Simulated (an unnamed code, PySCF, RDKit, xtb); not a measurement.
# CH5BeNS: a search for the lowest isomer, part 2 of 2

Task: start from the formula CH5BeNS, draw up candidate structures, narrow them down in stages, and characterise the one that lies lowest at 298.15 K.

xtb, the unnamed code and PySCF; isolated molecules. Earlier steps stand in the parts before.

### Step 11. The ranking

Energies in kcal/mol from c662a; G adds the thermal terms to the CCSD(T)/def2-TZVP energy. The columns left of the relaxed level are at the tight-binding geometries.

```
label                  SMILES     spin  GFN2-xTB  HF/STO-3G  r2SCAN-D4/def2-SVP  PBE0-D3(BJ)/pcseg-1  HF/def2-TZVP  MP2/def2-TZVP  CCSD(T)/def2-TZVP     G  share at equilibrium     T1
c662a           C[S][Be][NH2]  singlet       0.0        0.0                 0.0                  0.0           0.0            0.0                0.0   0.0                99.3 %  0.010
c895a           C[NH][Be][SH]  singlet      -5.7        1.3                 2.2                  2.5           2.5            4.4                3.4   2.9                 0.7 %  0.010
c635b  [SH][Be]1[CH2][NH2]1 ‡  singlet      13.1       20.4                22.6                 21.4          25.5           24.9               23.6  24.0               < 0.1 %  0.009
```

‡ marks the bonded skeleton alone, with all bonds drawn single: no Lewis structure was assigned that passes a check against the bond lengths.

Lowest found: c662a, `C[S][Be][NH2]`, a singlet of point group Cs. Bond lengths: Be2–N3 1.504 Å, C1–S4 1.832 Å, Be2–S4 1.905 Å, C1–H5 1.094 Å, C1–H6 1.094 Å, C1–H7 1.094 Å, N3–H8 1.014 Å, N3–H9 1.014 Å. Some angles: N3–Be2–S4 179.3°, C1–S4–Be2 102.3°, Be2–N3–H8 125.4°, Be2–N3–H9 125.4°, S4–C1–H5 111.6°, S4–C1–H6 106.9°, S4–C1–H7 111.7°, H8–N3–H9 109.1°, H5–C1–H6 108.4°, H5–C1–H7 109.6°.

```xyz
9

C    -2.2535   -0.5593    0.8688
Be    0.0169   -2.2856    0.2921
N     0.5988   -3.6388    0.5968
S    -0.7033   -0.5684   -0.1076
H    -2.0549   -0.6425    1.9413
H    -2.7414    0.4014    0.6809
H    -2.9322   -1.3586    0.5577
H     0.4280   -4.4849    0.0656
H     1.2450   -3.8444    1.3502
```

### Step 12. Density, orbitals and dipole (PBE0/def2-TZVPD)

input.yaml

```yaml
basis:
  gaussian: {orbitals: def2-TZVPD}
crystal:
  periodic: [false, false, false]
  atoms:
    - {symbol: C, position_ang: [-2.253474, -0.559270, 0.868833]}
    - {symbol: Be, position_ang: [0.016938, -2.285611, 0.292077]}
    - {symbol: N, position_ang: [0.598839, -3.638776, 0.596785]}
    - {symbol: S, position_ang: [-0.703308, -0.568411, -0.107631]}
    - {symbol: H, position_ang: [-2.054858, -0.642496, 1.941272]}
    - {symbol: H, position_ang: [-2.741444, 0.401388, 0.680931]}
    - {symbol: H, position_ang: [-2.932212, -1.358637, 0.557706]}
    - {symbol: H, position_ang: [0.428020, -4.484944, 0.065627]}
    - {symbol: H, position_ang: [1.244959, -3.844419, 1.350181]}
magnetization: {spin_polarized: false}
hamiltonian: {xc: pbe0}
output: {forces: true, orbitals: {seedname: orbitals}}
```

Command:

```sh
$ dft run input.yaml --threads 2 --pin off --max-ram 4350MiB --events-out events.jsonl --progress --plain --runs-dir runs
```

What it wrote, shortened:

```text
Warning: RAYON_NUM_THREADS=2 ignored (pool sized by the plan → 2); use --threads N
Functional definition: PBE0
  name "PBE0"
[...]
1080 factors; their error is unknown
[...]
mean field -13841.20625682 eV, -508.6549480314 hartree, gradient 9.9e-6 eV, S^2 0.000000; 0 other end points of the search recorded, 0 dependent functions left out
[...]
reference -13841.20630527 eV, -508.6549498120 hartree; 19, 19 occupied and 168, 168 virtual orbitals, 1080 factors
[...]
Atom 4 at    -2.054858    -0.642496     1.941272 Å, force     0.002555     0.005382    -0.172301 eV/Å
Atom 5 at    -2.741444     0.401388     0.680931 Å, force     0.082662    -0.117875     0.008344 eV/Å
Atom 6 at    -2.932212    -1.358637     0.557706 Å, force     0.130795     0.109759     0.027608 eV/Å
Atom 7 at     0.428020    -4.484944     0.065627 Å, force     0.045188     0.242068     0.147084 eV/Å
Atom 8 at     1.244959    -3.844419     1.350181 Å, force    -0.184441     0.063214    -0.212089 eV/Å
Dipole moment:    -0.105216    -0.327549     0.229849 e Å
```

Wall time 5.1 s (2 threads of AMD EPYC 7R43 (Zen 3), shared host).

### Step 13. Frequencies after a tight-binding relaxation (GFN2-xTB)

start.xyz

```xyz
9
c662a
C     -2.253474    -0.559270     0.868833
Be     0.016938    -2.285611     0.292077
N      0.598839    -3.638776     0.596785
S     -0.703308    -0.568411    -0.107631
H     -2.054858    -0.642496     1.941272
H     -2.741444     0.401388     0.680931
H     -2.932212    -1.358637     0.557706
H      0.428020    -4.484944     0.065627
H      1.244959    -3.844419     1.350181
```

Command:

```sh
$ xtb start.xyz --gfn 2 --ohess tight
```

What it wrote, shortened:

```text
[...]
         ::                     SUMMARY                     ::
         :::::::::::::::::::::::::::::::::::::::::::::::::::::
         :: total energy             -11.553401979378 Eh    ::
         :: gradient norm              0.000348743262 Eh/a0 ::
         :: HOMO-LUMO gap              4.239192901742 eV    ::
         ::.................................................::
         :: SCC energy               -11.681670354976 Eh    ::
         :: -> isotropic ES           -0.014820985758 Eh    ::
         :: -> anisotropic ES          0.001878837294 Eh    ::
         :: -> anisotropic XC          0.006743473825 Eh    ::
         :: -> dispersion             -0.003544153410 Eh    ::
         :: repulsion energy           0.128268375598 Eh    ::
         :: add. restraining           0.000000000000 Eh    ::
         :: total charge               0.000000000000 e     ::
         :::::::::::::::::::::::::::::::::::::::::::::::::::::
[...]
          | TOTAL ENERGY              -11.553401979378 Eh   |
          | TOTAL ENTHALPY            -11.481661518991 Eh   |
          | TOTAL FREE ENERGY         -11.520331891869 Eh   |
          | GRADIENT NORM               0.000348744182 Eh/α |
[...]
```

### Step 14. Electronic excitations (TD-B3LYP/def2-SVPD)

An in-house driver calls PySCF's response routines at TD-B3LYP/def2-SVPD; it has no typed input.

What it wrote:

```text
coarse grid: 7936 points
cycle   1  E = -508.6038051604  dE =  1.508e-01  |g| = 5.319e-01  |ddm| = 7.099e+00
cycle   2  E = -508.5045697034  dE =  9.924e-02  |g| = 8.377e-01  |ddm| = 1.830e+00
cycle   3  E = -508.6712550766  dE = -1.667e-01  |g| = 8.342e-02  |ddm| = 9.669e-01
cycle   4  E = -508.6731681236  dE = -1.913e-03  |g| = 2.287e-02  |ddm| = 1.636e-01
cycle   5  E = -508.6733065608  dE = -1.384e-04  |g| = 6.710e-03  |ddm| = 5.048e-02
cycle   6  E = -508.6733204924  dE = -1.393e-05  |g| = 1.512e-03  |ddm| = 1.818e-02
cycle   7  E = -508.6733212149  dE = -7.225e-07  |g| = 5.113e-04  |ddm| = 3.267e-03
final grid: 71840 points
cycle   8  E = -508.7151334408  dE = -1.819e-05  |g| = 5.569e-03  |ddm| = 9.031e-02
cycle   9  E = -508.7151222807  dE =  1.116e-05  |g| = 9.036e-03  |ddm| = 1.517e-02
cycle  10  E = -508.7151405758  dE = -1.830e-05  |g| = 4.420e-04  |ddm| = 9.088e-03
cycle  11  E = -508.7151406285  dE = -5.275e-08  |g| = 1.385e-04  |ddm| = 8.404e-04
cycle  12  E = -508.7151406322  dE = -3.684e-09  |g| = 6.705e-05  |ddm| = 2.712e-04
cycle  13  E = -508.7151406337  dE = -1.483e-09  |g| = 8.326e-06  |ddm| = 1.261e-04
cycle  14  E = -508.7151406337  dE = -1.774e-11  |g| = 2.611e-06  |ddm| = 1.903e-05
converged SCF energy = -508.7151406337

Static polarisability (au): isotropic 60.461, principal 49.687 56.995 74.701

Singlet excitations
state   eV       nm        f      main configurations
  1   5.1252    241.9   0.00021   H->L+1 0.83, H->L 0.15
  2   5.3916    230.0   0.02740   H->L 0.83, H->L+1 0.14
  3   5.8298    212.7   0.04801   H-1->L 0.84, H->L+2 0.10
  4   5.9351    208.9   0.07457   H->L+2 0.77
  5   6.1086    203.0   0.00005   H-1->L+2 0.96
  6   6.3825    194.3   0.03490   H->L+3 0.96
  7   6.4126    193.3   0.12126   H-1->L+1 0.77, H-2->L+1 0.10
  8   6.6242    187.2   0.00704   H-2->L+1 0.69, H-2->L 0.11

Triplet excitations (Tamm-Dancoff, eV): 4.7989 5.1541 5.2047
```

The roots found:

```
excited state  energy (eV)  strength
            1        5.125    0.0002
            2        5.392    0.0274
            3        5.830    0.0480
            4        5.935    0.0746
            5        6.109    0.0001
            6        6.383    0.0349
            7        6.413    0.1213
            8        6.624    0.0070
```

### Step 15. NMR shieldings (GIAO PBE0/pcSseg-1)

An in-house driver calls PySCF's response routines at GIAO PBE0/pcSseg-1; it has no typed input.

What it wrote:

```text
coarse grid: 7936 points
cycle   1  E = -508.4928697285  dE =  1.762e-01  |g| = 4.901e-01  |ddm| = 2.559e+00
cycle   2  E = -508.4455262717  dE =  4.734e-02  |g| = 6.824e-01  |ddm| = 8.180e-01
cycle   3  E = -508.5489755646  dE = -1.034e-01  |g| = 6.761e-02  |ddm| = 4.495e-01
cycle   4  E = -508.5501820264  dE = -1.206e-03  |g| = 2.077e-02  |ddm| = 8.749e-02
cycle   5  E = -508.5502766440  dE = -9.462e-05  |g| = 4.485e-03  |ddm| = 2.416e-02
cycle   6  E = -508.5502816406  dE = -4.997e-06  |g| = 1.285e-03  |ddm| = 6.110e-03
final grid: 71840 points
cycle   7  E = -508.5624879374  dE = -1.396e-05  |g| = 9.276e-03  |ddm| = 1.791e-02
cycle   8  E = -508.5624677125  dE =  2.022e-05  |g| = 1.323e-02  |ddm| = 1.436e-02
cycle   9  E = -508.5625073957  dE = -3.968e-05  |g| = 6.099e-04  |ddm| = 8.645e-03
cycle  10  E = -508.5625074691  dE = -7.335e-08  |g| = 2.148e-04  |ddm| = 4.938e-04
cycle  11  E = -508.5625074796  dE = -1.051e-08  |g| = 5.534e-05  |ddm| = 2.070e-04
cycle  12  E = -508.5625074805  dE = -9.235e-10  |g| = 7.681e-06  |ddm| = 6.134e-05
converged SCF energy = -508.5625074805

GIAO shielding tensors (ppm)
atom      isotropic    diamagn.    paramagn.     s11        s22        s33       span
  0 C      174.719     248.416     -73.697    166.338    166.574    191.244     24.906
  1 Be      90.483     149.650     -59.166     58.796     63.682    148.972     90.176
  2 N      232.244     318.777     -86.534    184.400    233.286    279.045     94.645
  3 S      697.525    1059.824    -362.299    616.994    683.577    792.005    175.011
  4 H       29.299      29.142       0.157     23.396     27.470     37.031     13.636
  5 H       29.563      29.326       0.237     23.771     27.057     37.862     14.091
  6 H       29.306      28.038       1.268     23.393     27.506     37.020     13.626
  7 H       30.117      29.175       0.942     24.495     26.096     39.760     15.265
  8 H       30.116      30.193      -0.077     24.495     26.092     39.762     15.267
```

Isotropic shieldings (absolute, not shifts):

```
atoms  shielding (ppm)
   C1            174.7
  Be2             90.5
   N3            232.2
   S4            697.5
   H5            29.30
   H6            29.56
   H7            29.31
   H8            30.12
   H9            30.12
```

### Step 16. The cation at the same geometry (PBE0/def2-TZVPD)

input.yaml

```yaml
crystal:
  periodic: [false, false, false]
  atoms:
    - {symbol: C, position_ang: [-2.253474, -0.559270, 0.868833]}
    - {symbol: Be, position_ang: [0.016938, -2.285611, 0.292077]}
    - {symbol: "N", position_ang: [0.598839, -3.638776, 0.596785]}
    - {symbol: S, position_ang: [-0.703308, -0.568411, -0.107631]}
    - {symbol: H, position_ang: [-2.054858, -0.642496, 1.941272]}
    - {symbol: H, position_ang: [-2.741444, 0.401388, 0.680931]}
    - {symbol: H, position_ang: [-2.932212, -1.358637, 0.557706]}
    - {symbol: H, position_ang: [0.428020, -4.484944, 0.065627]}
    - {symbol: H, position_ang: [1.244959, -3.844419, 1.350181]}
basis:
  gaussian:
    orbitals: def2-TZVPD
total_charge: 1
magnetization:
  spin_polarized: true
  initial_magnetization: 1
hamiltonian:
  xc: {name: PBE0}
```

Command:

```sh
$ dft run input.yaml --threads 2 --pin off --max-ram 4350MiB --events-out events.jsonl --progress --plain --runs-dir runs
```

What it wrote, shortened:

```text
Warning: RAYON_NUM_THREADS=2 ignored (pool sized by the plan → 2); use --threads N
[... 2 set-up lines as earlier in the session ...]
[...]
1080 factors; their error is unknown
[...]
mean field -13832.20156962 eV, -508.3240318805 hartree, gradient 1.7e-5 eV, S^2 0.760233; 5 other end points of the search recorded, 0 dependent functions left out
reference -13832.20160805 eV, -508.3240332927 hartree; 19, 18 occupied and 168, 169 virtual orbitals, 1080 factors
Total energy: -13832.20160805 eV, -508.3240332927 hartree
```

It took 18 s on 2 threads of AMD EPYC 7R43 (Zen 3), shared host; peak memory 0.49 GiB.

Difference from the parent: 9.00 eV.

### Step 17. The anion at the same geometry (PBE0/def2-TZVPD)

input.yaml

```yaml
crystal:
  periodic: [false, false, false]
  atoms:
    - symbol: C
      position_ang: [-2.253474, -0.559270, 0.868833]
    - symbol: Be
      position_ang: [0.016938, -2.285611, 0.292077]
    - symbol: N
      position_ang: [0.598839, -3.638776, 0.596785]
    - symbol: S
      position_ang: [-0.703308, -0.568411, -0.107631]
    - symbol: H
      position_ang: [-2.054858, -0.642496, 1.941272]
    - symbol: H
      position_ang: [-2.741444, 0.401388, 0.680931]
    - symbol: H
      position_ang: [-2.932212, -1.358637, 0.557706]
    - symbol: H
      position_ang: [0.428020, -4.484944, 0.065627]
    - symbol: H
      position_ang: [1.244959, -3.844419, 1.350181]
basis:
  gaussian: {orbitals: def2-TZVPD}
total_charge: -1
magnetization: {spin_polarized: true, initial_magnetization: 1}
hamiltonian: {xc: {name: PBE0}}
scf: {lower_state_search: "off"}
```

Command:

```sh
$ dft run input.yaml --threads 2 --pin off --max-ram 4350MiB --events-out events.jsonl --progress --plain --runs-dir runs
```

What it wrote, shortened:

```text
Warning: RAYON_NUM_THREADS=2 ignored (pool sized by the plan → 2); use --threads N
[... 2 set-up lines as earlier in the session ...]
[...]
1080 factors; their error is unknown
[...]
mean field -13840.62079968 eV, -508.6334328784 hartree, gradient 5.7e-6 eV, S^2 0.750432; 0 other end points of the search recorded, 0 dependent functions left out
reference -13840.62083562 eV, -508.6334341993 hartree; 20, 19 occupied and 167, 168 virtual orbitals, 1080 factors
Total energy: -13840.62083562 eV, -508.6334341993 hartree
Checks for a lower state left out: stability, starts, cluster_reference, orbital_swaps, neighbouring_geometries, increment
```

It took 6 s on 2 threads of AMD EPYC 7R43 (Zen 3), shared host.

Parent less the species with the added electron: -0.59 eV. The extra electron isn't bound at this geometry, so the number measures the basis, not the molecule.

### Step 18. The triplet at the same geometry (PBE0/def2-TZVPD)

input.yaml

```yaml
crystal:
  periodic: [false, false, false]
  atoms:
    - {symbol: C, position_ang: [-2.253474, -0.559270, 0.868833]}
    - {symbol: Be, position_ang: [0.016938, -2.285611, 0.292077]}
    - {symbol: N, position_ang: [0.598839, -3.638776, 0.596785]}
    - {symbol: S, position_ang: [-0.703308, -0.568411, -0.107631]}
    - {symbol: H, position_ang: [-2.054858, -0.642496, 1.941272]}
    - {symbol: H, position_ang: [-2.741444, 0.401388, 0.680931]}
    - {symbol: H, position_ang: [-2.932212, -1.358637, 0.557706]}
    - {symbol: H, position_ang: [0.428020, -4.484944, 0.065627]}
    - {symbol: H, position_ang: [1.244959, -3.844419, 1.350181]}
basis:
  gaussian: {orbitals: def2-TZVPD}
magnetization: {spin_polarized: true, initial_magnetization: 2}
hamiltonian: {xc: pbe0}
```

Command:

```sh
$ dft run input.yaml --threads 2 --pin off --max-ram 4350MiB --events-out events.jsonl --progress --plain --runs-dir runs
```

What it wrote, shortened:

```text
Warning: RAYON_NUM_THREADS=2 ignored (pool sized by the plan → 2); use --threads N
[... 2 set-up lines as earlier in the session ...]
[...]
1080 factors; their error is unknown
[...]
mean field -13836.43197462 eV, -508.4794963969 hartree, gradient 2.2e-5 eV, S^2 2.005989; 8 other end points of the search recorded, 0 dependent functions left out
reference -13836.43202757 eV, -508.4794983426 hartree; 20, 18 occupied and 167, 169 virtual orbitals, 1080 factors
Total energy: -13836.43202757 eV, -508.4794983426 hartree
```

Run time: 17 s. Hardware: 2 threads of AMD EPYC 7R43 (Zen 3), shared host; peak memory 0.52 GiB.

It lies 4.77 eV above the singlet.

### Step 19. Stability of the closed-shell solution (PBE0/def2-SVP)

geometry.xyz

```xyz
9
CH5BeNS
C     -2.253474    -0.559270     0.868833
Be     0.016938    -2.285611     0.292077
N      0.598839    -3.638776     0.596785
S     -0.703308    -0.568411    -0.107631
H     -2.054858    -0.642496     1.941272
H     -2.741444     0.401388     0.680931
H     -2.932212    -1.358637     0.557706
H      0.428020    -4.484944     0.065627
H      1.244959    -3.844419     1.350181
```

calc.py

```python
from pyscf import gto, dft

system = gto.M(
    atom='geometry.xyz',
    max_memory=3100,
    basis='def2-svp',
    verbose=3,
    spin=0,
)

mf = dft.RKS(system, xc='pbe0')
mf = mf.density_fit(auxbasis='def2-universal-jkfit')
mf.max_cycle = 100
mf.grids.level = 3
mf.kernel()
if not mf.converged:
    mf = mf.newton().run(mf.mo_coeff, mf.mo_occ)

e_final = mf.e_tot
print('Final energy', e_final)
mo_i, mo_e, stable_i, stable_e = mf.stability(internal=True, external=True, return_status=True)
print('stable: internal', stable_i, 'external', stable_e)
```

Command:

```sh
$ OMP_NUM_THREADS=2 python calc.py
```

What it wrote:

```text
converged SCF energy = -508.387706915433
Final energy -508.3877069154329
<class 'pyscf.df.df_jk.DFRKS'> wavefunction is stable in the internal stability analysis
<class 'pyscf.df.df_jk.DFRKS'> wavefunction is stable in the real -> complex stability analysis
<class 'pyscf.df.df_jk.DFRKS'> wavefunction is stable in the RHF/RKS -> UHF/UKS stability analysis
stable: internal True external True
```

### Step 20. What came out

This closing draws on all 2 parts.

| quantity | value |
| --- | --- |
| lowest structure found | C[S][Be][NH2], singlet, Cs |
| next finalist | C[NH][Be][SH], singlet, 2.9 kcal/mol higher in G |
| share at equilibrium, among the finalists | 99.3 % |
| funnel | 131 starts, 80 minima at GFN2-xTB, 20 screening runs, 3 relaxed, 3 ranked |
| harmonic wavenumbers, lowest and highest (PBE0-D3(BJ)/pcseg-1) | 72 and 3687 cm⁻¹ |
| rotational constants, same geometry | 0.488, 0.09201, 0.0796 cm⁻¹ |
| dipole moment (PBE0/def2-TZVPD) | 1.99 D |
| HOMO energy (PBE0/def2-TZVPD) | -6.82 eV |
| LUMO energy (PBE0/def2-TZVPD) | -0.34 eV |
| HOMO–LUMO gap (PBE0/def2-TZVPD) | 6.48 eV |
| lowest excitation (TD-B3LYP/def2-SVPD) | 5.13 eV (f = 0.000) |
| strongest of the states computed, same level | 6.41 eV (f = 0.121) |
| lowest triplet excitation, same level, Tamm-Dancoff | 4.80 eV |
| vertical ionisation energy | 9.00 eV |
| vertical electron affinity | -0.59 eV (unbound: the value depends on the basis) |
| vertical triplet less singlet | +4.77 eV |

**Reading.** The lowest structure found is `C[S][Be][NH2]`. The margin, 2.9 kcal/mol, is modest. HF/STO-3G, r2SCAN-D4/def2-SVP, PBE0-D3(BJ)/pcseg-1, HF/def2-TZVP and MP2/def2-TZVP already put its bonding pattern lowest among the structures in one piece; GFN2-xTB favours the singlet [BeH]1[NH2][CH2][S]1 ‡ (c179a, not a finalist). Lowest found is not proven lowest: the search is finite, and each finalist counts with one conformer. Patterns outside the rules of the enumeration were met only by chance.

‡ marks the bonded skeleton alone, with all bonds drawn single: no Lewis structure was assigned that passes a check against the bond lengths.
